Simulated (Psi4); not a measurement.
# UMN15/cc-pVTZ (sweep point 4) run of SiHSF2 (SMILES F[SiH](F)[S])

What is the vertical ionisation energy of SiHSF2 at UMN15/cc-pVTZ (sweep point 4)? Input form: a Python script.

The results are computed with Psi4 1.11.

4 further runs of the same task are left out: 4 set aside as unsound or not needed.

## (1) The system as given

SiHSF2 has 5 atoms, charge 0, and is taken as a doublet. As SMILES, `F[SiH](F)[S]`. The shape is that of a PBE0-D4/def2-TZVP optimisation.

Bond lengths: F1–Si2 1.583 Å, Si2–F3 1.583 Å, Si2–S4 2.103 Å, Si2–H5 1.474 Å. Angles: F1–Si2–F3 105.5°, F1–Si2–S4 111.8°, F3–Si2–S4 111.9°, F1–Si2–H5 110.0°, F3–Si2–H5 110.0°, S4–Si2–H5 107.6°.

## (2) The energy at UMN15/cc-pVTZ (sweep point 4)

run.py reads:

```python
import psi4

psi4.set_memory('1600 MB')
psi4.set_num_threads(1)
psi4.set_output_file('psi4.out', False)

molecule = psi4.geometry("""
0 2
F     -0.294700    -0.440200     1.515400
Si     0.087400     0.010000     0.046800
F      0.080600     1.592500     0.075600
S     -1.256200    -0.752800    -1.380300
H      1.432800    -0.483300    -0.298900
units angstrom
symmetry c1
""")

psi4.set_options({
    'basis': 'cc-pVTZ',
    'reference': 'uks',
    'puream': True,
    'scf_type': 'pk',
    'dft_radial_points': 99,
    'dft_spherical_points': 590,
    'd_convergence': 1e-05,
    'e_convergence': 1e-05,
    'maxiter': 150,
})

E, wfn = psi4.energy("MN15", molecule=molecule, return_wfn=True)
print(f'total energy {E:.8f} hartree = {E * 27.211386:.5f} eV')
```

Command:

```
$ python run.py
```

psi4.out:

```text
[...]
  Running in c1 symmetry.
[...]
  Nuclear repulsion =  219.048892368938851
[...]
  Multiplicity = 2
[...]
  Nalpha       = 25
  Nbeta        = 24
[...]
    Number of basis functions: 142
[...]
   @UKS iter   1:  -887.70283288476605   -4.65238e-01   4.21219e-03 DIIS/ADIIS
[...]
   @UKS iter   7:  -887.80564142981189   -5.01189e-06   5.36905e-06 DIIS
[...]
   @S^2 Observed:                7.530864395E-01
[...]
    Orbital Energies [Eh]
    ---------------------
    Alpha Occupied:
       1A    -87.904165     2A    -65.399772     3A    -24.302576
       4A    -24.302542     5A     -7.758366     6A     -5.962516
       7A     -5.949208     8A     -5.942162     9A     -5.252265
      10A     -3.779504    11A     -3.778445    12A     -3.776740
      13A     -1.260347    14A     -1.238555    15A     -0.782721
      16A     -0.627859    17A     -0.567755    18A     -0.552509
      19A     -0.539116    20A     -0.509262    21A     -0.494167
      22A     -0.469058    23A     -0.397381    24A     -0.366676
      25A     -0.345005
    Alpha Virtual:
[...]
  @UKS Final Energy:  -887.80564142981189
   => Energetics <=
    Nuclear Repulsion Energy =            219.0488923689388514
    One-Electron Energy =               -1666.5937501064654498
    Two-Electron Energy =                 598.3313799048715964
    DFT Exchange-Correlation Energy =     -38.5921635971568122
    Empirical Dispersion Energy =           0.0000000000000000
    VV10 Nonlocal Energy =                  0.0000000000000000
    Total Energy =                       -887.8056414298118852
[...]
 Multipole Moments:
 ------------------------------------------------------------------------------------
     Multipole            Electronic (a.u.)      Nuclear  (a.u.)        Total (a.u.)
 ------------------------------------------------------------------------------------
 L = 1.  Multiply by 2.5417464519 to convert [e a0] to [Debye]
 Dipole X            :         -0.9327199            1.1465921            0.2138722
 Dipole Y            :          1.3660304           -1.5814621           -0.2154317
 Dipole Z            :          1.6852473           -1.9339232           -0.2486759
 Magnitude           :                                                    0.3924179
[...]
```

Standard output:

```text
total energy -887.80564143 hartree = -24158.42200 eV
```

Wall time 54 s (1 thread of Intel Xeon Platinum 8488C (Sapphire Rapids), shared host); peak memory 1.3 GiB.

## (3) The singlet cation

job.py reads:

```python
import psi4

psi4.set_memory(1600000000)
psi4.set_num_threads(1)
psi4.core.set_output_file('run.log', False)

molecule = psi4.geometry("""
1 1
F     -0.294700    -0.440200     1.515400
Si     0.087400     0.010000     0.046800
F      0.080600     1.592500     0.075600
S     -1.256200    -0.752800    -1.380300
H      1.432800    -0.483300    -0.298900
symmetry c1
""")

options = {'basis': 'cc-pVTZ', 'puream': True, 'scf_type': 'pk', 'dft_radial_points': 99, 'dft_spherical_points': 590, 'd_convergence': 1e-05, 'e_convergence': 1e-05}
psi4.set_options(options)

e_tot = psi4.energy("mn15", molecule=molecule)
print(f'mn15 energy: {e_tot:.10f} Eh')
for k, v in sorted(psi4.core.scalar_variables().items()):
    print(f'{k:45s} {v:18.10f}')
```

Command:

```
$ python job.py
```

run.log:

```text
[...]
  Running in c1 symmetry.
[...]
  Nuclear repulsion =  219.048892368938851
[...]
  Multiplicity = 1
[...]
  Nalpha       = 24
  Nbeta        = 24
[...]
    Number of basis functions: 142
[...]
   @RKS iter   1:  -887.24579443935693   -8.19912e-03   4.17363e-03 DIIS/ADIIS
[...]
   @RKS iter   8:  -887.36182279619459   -5.07503e-06   4.76541e-06 DIIS
[...]
    Orbital Energies [Eh]
    ---------------------
    Doubly Occupied:
       1A    -88.260592     2A    -65.640427     3A    -24.508715
       4A    -24.508635     5A     -8.108286     6A     -6.323568
       7A     -6.294431     8A     -6.286760     9A     -5.493214
      10A     -4.020867    11A     -4.018983    12A     -4.017538
      13A     -1.462662    14A     -1.440102    15A     -1.072799
      16A     -0.841547    17A     -0.766558    18A     -0.760302
      19A     -0.752076    20A     -0.709198    21A     -0.701587
      22A     -0.692831    23A     -0.648627    24A     -0.628700
[...]
  @RKS Final Energy:  -887.36182279619459
   => Energetics <=
    Nuclear Repulsion Energy =            219.0488923689388514
    One-Electron Energy =               -1654.0057945076389387
    Two-Electron Energy =                 585.9852860987210761
    DFT Exchange-Correlation Energy =     -38.3902067562155196
    Empirical Dispersion Energy =           0.0000000000000000
    VV10 Nonlocal Energy =                  0.0000000000000000
    Total Energy =                       -887.3618227961945877
[...]
 Multipole Moments:
 ------------------------------------------------------------------------------------
     Multipole            Electronic (a.u.)      Nuclear  (a.u.)        Total (a.u.)
 ------------------------------------------------------------------------------------
 L = 1.  Multiply by 2.5417464519 to convert [e a0] to [Debye]
 Dipole X            :         -1.3610220            1.1465921           -0.2144299
 Dipole Y            :          0.4788841           -1.5814621           -1.1025780
 Dipole Z            :          0.3209373           -1.9339232           -1.6129860
 Magnitude           :                                                    1.9655488
[...]
```

On the terminal:

```text
mn15 energy: -887.3618227962 Eh
CURRENT ENERGY                                   -887.3618227962
CURRENT REFERENCE ENERGY                         -887.3618227962
DD SOLVATION ENERGY                                 0.0000000000
DFT FUNCTIONAL TOTAL ENERGY                      -887.3618227962
DFT TOTAL ENERGY                                 -887.3618227962
DFT VV10 ENERGY                                     0.0000000000
DFT XC ENERGY                                     -38.3902067562
GRID ELECTRONS ALPHA                               23.9999998972
GRID ELECTRONS BETA                                23.9999998972
GRID ELECTRONS TOTAL                               47.9999997945
NUCLEAR REPULSION ENERGY                          219.0488923689
ONE-ELECTRON ENERGY                             -1654.0057945076
PCM POLARIZATION ENERGY                             0.0000000000
PE ENERGY                                           0.0000000000
SCF ITERATION ENERGY                             -887.3618227962
SCF ITERATIONS                                      8.0000000000
SCF TOTAL ENERGY                                 -887.3618227962
TWO-ELECTRON ENERGY                               585.9852860987
XC GRID RADIAL POINTS                              99.0000000000
XC GRID SPHERICAL POINTS                          590.0000000000
XC GRID TOTAL POINTS                           278173.0000000000
```

It took 48 s on 1 thread of Intel Xeon Platinum 8488C (Sapphire Rapids), shared host; peak memory 1.3 GiB.

## (4) Outcome

At UMN15/cc-pVTZ (sweep point 4):

| quantity | value |
| --- | --- |
| doublet SiHSF2: total energy | -887.80564 Eh |
| doublet SiHSF2: dipole moment | 1.00 D |
| doublet SiHSF2: HOMO energy (highest over α and β) | -8.93 eV |
| doublet SiHSF2: LUMO energy (lowest over α and β) | -4.60 eV |
| doublet SiHSF2: ⟨S²⟩ | 0.753 |
| singlet cation: total energy | -887.36182 Eh |
| singlet cation: HOMO energy | -17.11 eV |
| singlet cation: LUMO energy | -13.96 eV |
| singlet cation: HOMO–LUMO gap | 3.15 eV |
| vertical ionisation energy (to the singlet cation) | 12.077 eV |

**Reading.** The vertical ionisation energy comes to 12.08 eV (1165 kJ/mol). Only the singlet of the ionised species was computed; a triplet could lie lower.
